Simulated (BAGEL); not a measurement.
# CH6AlGe (SMILES [CH3][Al][GeH3]) at UHF/6-31G(d) (density fitting with qzvpp-jkfit, spherical functions)

Aim: the vertical ionisation energy of CH6AlGe at UHF/6-31G* (density fitting with qzvpp-jkfit, spherical functions), from 2 runs. 

Program for the calculation: BAGEL 1.2.2.

2 further runs of the same task are left out: 1 that didn't finish, 1 set aside as unsound or not needed. Runs told in other sessions of the task aren't counted.

### 1 The molecule

CH6AlGe: 9 atoms, total charge 0, spin state doublet. SMILES: `[CH3][Al][GeH3]`. The coordinates come from a PBE0-D4/def2-TZVP relaxation.

Bond lengths: C1–Al2 1.967 Å, Al2–Ge3 2.511 Å, C1–H4 1.096 Å, C1–H5 1.091 Å, C1–H6 1.096 Å, Ge3–H7 1.541 Å, Ge3–H8 1.547 Å, Ge3–H9 1.547 Å. Some angles: C1–Al2–Ge3 116.9°, Al2–C1–H4 109.5°, Al2–C1–H5 114.0°, Al2–C1–H6 109.5°, Al2–Ge3–H7 113.6°, Al2–Ge3–H8 111.7°, Al2–Ge3–H9 111.6°, H4–C1–H5 108.3°, H4–C1–H6 107.0°, H5–C1–H6 108.3°.

### 2 The energy at UHF/6-31G(d) (density fitting with qzvpp-jkfit, spherical functions)

The input, calc.json:

```json
{ "bagel" : [

{
  "title" : "molecule",
  "basis" : "6-31gs.json",
  "df_basis" : "qzvpp-jkfit",
  "angstrom" : "true",
  "geometry" : [
    { "atom" : "C", "xyz" : [   -0.875600,    1.332100,   -1.110000 ] },
    { "atom" : "Al", "xyz" : [    0.881900,    0.543800,   -0.713300 ] },
    { "atom" : "Ge", "xyz" : [    0.948800,   -1.269200,    1.023400 ] },
    { "atom" : "H", "xyz" : [   -1.565200,    0.544800,   -1.436000 ] },
    { "atom" : "H", "xyz" : [   -0.851700,    2.107200,   -1.878000 ] },
    { "atom" : "H", "xyz" : [   -1.295700,    1.766800,   -0.195400 ] },
    { "atom" : "H", "xyz" : [    2.360300,   -1.837600,    1.267600 ] },
    { "atom" : "H", "xyz" : [    0.052500,   -2.467400,    0.632600 ] },
    { "atom" : "H", "xyz" : [    0.433100,   -0.767000,    2.392200 ] }
  ]
},
{
  "title" : "uhf",
  "nopen" : 1
},
{
  "title" : "print",
  "file" : "orbitals.molden",
  "orbitals" : "true"
}

]}
```

The basis set 6-31G* is read from a file made from the Basis Set Exchange's data (not shown).

Command:

```sh
$ BAGEL_NUM_THREADS=1 BAGEL calc.json > calc.out
```

Output:

```text
* using 1 threads per process

  ===============================================================
  ===============================================================

  *** Geometry ***

  { "atom" : "C", "xyz" : [     -1.654644,      2.517304,     -2.097596 ] },
  { "atom" : "Al", "xyz" : [      1.666549,      1.027633,     -1.347942 ] },
  { "atom" : "Ge", "xyz" : [      1.792972,     -2.398440,      1.933946 ] },
  { "atom" : "H", "xyz" : [     -2.957799,      1.029523,     -2.713647 ] },
  { "atom" : "H", "xyz" : [     -1.609480,      3.982031,     -3.548906 ] },
  { "atom" : "H", "xyz" : [     -2.448518,      3.338768,     -0.369252 ] },
  { "atom" : "H", "xyz" : [      4.460321,     -3.472561,      2.395417 ] },
  { "atom" : "H", "xyz" : [      0.099211,     -4.662710,      1.195441 ] },
  { "atom" : "H", "xyz" : [      0.818440,     -1.449420,      4.520603 ] },

  Number of auxiliary basis functions:      577

  Since a DF basis is specified, we compute 2- and 3-index integrals:
    o Being stored without compression. Storage requirement is 0.027 GB

  Number of basis functions:       76
  Number of electrons      :       57

    * METHOD: MOLECULE                             0.26

  *** Open-shell HF ***

  === Nuclear Repulsion ===
   207.5571304597

      * DIIS with orbital gradients will be used.

  === UHF iteration (6-31gs.json) ===
      0      -2358.18784708          0.02437307           0.14
      1      -2358.27822995          0.01105923           0.13
      2      -2358.29678113          0.00519312           0.13
      3      -2358.30134133          0.00114009           0.13
      4      -2358.30248495          0.00034318           0.13
      5      -2358.30262618          0.00018734           0.13
      6      -2358.30267977          0.00005351           0.12
      7      -2358.30269190          0.00002269           0.13
      8      -2358.30269518          0.00000606           0.13
      9      -2358.30269532          0.00000209           0.13
     10      -2358.30269534          0.00000091           0.13
     11      -2358.30269535          0.00000048           0.13
     12      -2358.30269535          0.00000018           0.13
     13      -2358.30269535          0.00000008           0.13
     14      -2358.30269535          0.00000004           0.13
     15      -2358.30269535          0.00000002           0.13
     16      -2358.30269535          0.00000001           0.13
     17      -2358.30269535          0.00000001           0.13
    * SCF iteration converged.

    * S^2 (UHF) is 0.7553

    * Permanent dipole moment:
           (    0.081173,    -0.403026,     0.372714) a.u.

    * METHOD: UHF                                  2.51

    * METHOD: PRINT                                0.01

  ===============================================================
```

Wall time 2.9 s (1 thread of Intel Xeon 6975P-C (Granite Rapids), shared host); peak memory 0.14 GiB.

### 3 The singlet cation at the same level

The input, input.json:

```json
{ "bagel": [

{
  "title": "molecule",
  "basis": "6-31gs.json",
  "df_basis": "qzvpp-jkfit",
  "angstrom": true,
  "geometry": [
    { "atom": "C", "xyz": [   -0.875600,    1.332100,   -1.110000 ] },
    { "atom": "Al", "xyz": [    0.881900,    0.543800,   -0.713300 ] },
    { "atom": "Ge", "xyz": [    0.948800,   -1.269200,    1.023400 ] },
    { "atom": "H", "xyz": [   -1.565200,    0.544800,   -1.436000 ] },
    { "atom": "H", "xyz": [   -0.851700,    2.107200,   -1.878000 ] },
    { "atom": "H", "xyz": [   -1.295700,    1.766800,   -0.195400 ] },
    { "atom": "H", "xyz": [    2.360300,   -1.837600,    1.267600 ] },
    { "atom": "H", "xyz": [    0.052500,   -2.467400,    0.632600 ] },
    { "atom": "H", "xyz": [    0.433100,   -0.767000,    2.392200 ] }
  ]
},
{ "title": "hf", "charge": 1 },
{ "title": "print", "file": "orbitals.molden", "orbitals": true }

]}
```

The basis set 6-31G* is read from a file made from the Basis Set Exchange's data (not shown).

Command:

```sh
$ BAGEL_NUM_THREADS=1 BAGEL input.json > input.out
```

Output:

```text
* using 1 threads per process

  ===============================================================
  ===============================================================

  *** Geometry ***

  { "atom" : "C", "xyz" : [     -1.654644,      2.517304,     -2.097596 ] },
  { "atom" : "Al", "xyz" : [      1.666549,      1.027633,     -1.347942 ] },
  { "atom" : "Ge", "xyz" : [      1.792972,     -2.398440,      1.933946 ] },
  { "atom" : "H", "xyz" : [     -2.957799,      1.029523,     -2.713647 ] },
  { "atom" : "H", "xyz" : [     -1.609480,      3.982031,     -3.548906 ] },
  { "atom" : "H", "xyz" : [     -2.448518,      3.338768,     -0.369252 ] },
  { "atom" : "H", "xyz" : [      4.460321,     -3.472561,      2.395417 ] },
  { "atom" : "H", "xyz" : [      0.099211,     -4.662710,      1.195441 ] },
  { "atom" : "H", "xyz" : [      0.818440,     -1.449420,      4.520603 ] },

  Number of auxiliary basis functions:      577

  Since a DF basis is specified, we compute 2- and 3-index integrals:
    o Being stored without compression. Storage requirement is 0.027 GB

  Number of basis functions:       76
  Number of electrons      :       57

    * METHOD: MOLECULE                             0.26

  *** RHF ***

  === Nuclear Repulsion ===
   207.5571304597

      * DIIS with orbital gradients will be used.

  === RHF iteration (6-31gs.json) ===
      0      -2357.95422669          0.01185651           0.06
      1      -2358.03634749          0.00550523           0.06
      2      -2358.05169327          0.00133062           0.07
      3      -2358.05328359          0.00028149           0.07
      4      -2358.05334160          0.00011262           0.07
      5      -2358.05335324          0.00003511           0.06
      6      -2358.05335480          0.00001385           0.06
      7      -2358.05335516          0.00000584           0.06
      8      -2358.05335525          0.00000152           0.06
      9      -2358.05335525          0.00000050           0.06
     10      -2358.05335525          0.00000018           0.06
     11      -2358.05335525          0.00000005           0.06
     12      -2358.05335525          0.00000002           0.07
     13      -2358.05335525          0.00000001           0.07
    * SCF iteration converged.

    * Permanent dipole moment:
           (   -0.556443,    -1.704409,     1.760589) a.u.

    * METHOD: HF                                   1.08

    * METHOD: PRINT                                0.01

  ===============================================================
```

It took 1.5 s on 1 thread of Intel Xeon 6975P-C (Granite Rapids), shared host; peak memory 0.14 GiB.

### 4 Summary of results

At UHF/6-31G* (density fitting with qzvpp-jkfit, spherical functions):

| quantity | value |
| --- | --- |
| doublet CH6AlGe: total energy | -2358.30270 Eh |
| doublet CH6AlGe: dipole moment | 1.41 D |
| doublet CH6AlGe: ⟨S²⟩ | 0.755 |
| singlet cation: total energy | -2358.05336 Eh |
| singlet cation: HOMO energy | -15.24 eV |
| singlet cation: LUMO energy | -6.01 eV |
| singlet cation: HOMO–LUMO gap | 9.23 eV |
| vertical ionisation energy (to the singlet cation) | 6.785 eV |

**Reading.** The vertical ionisation energy comes to 6.78 eV (655 kJ/mol).
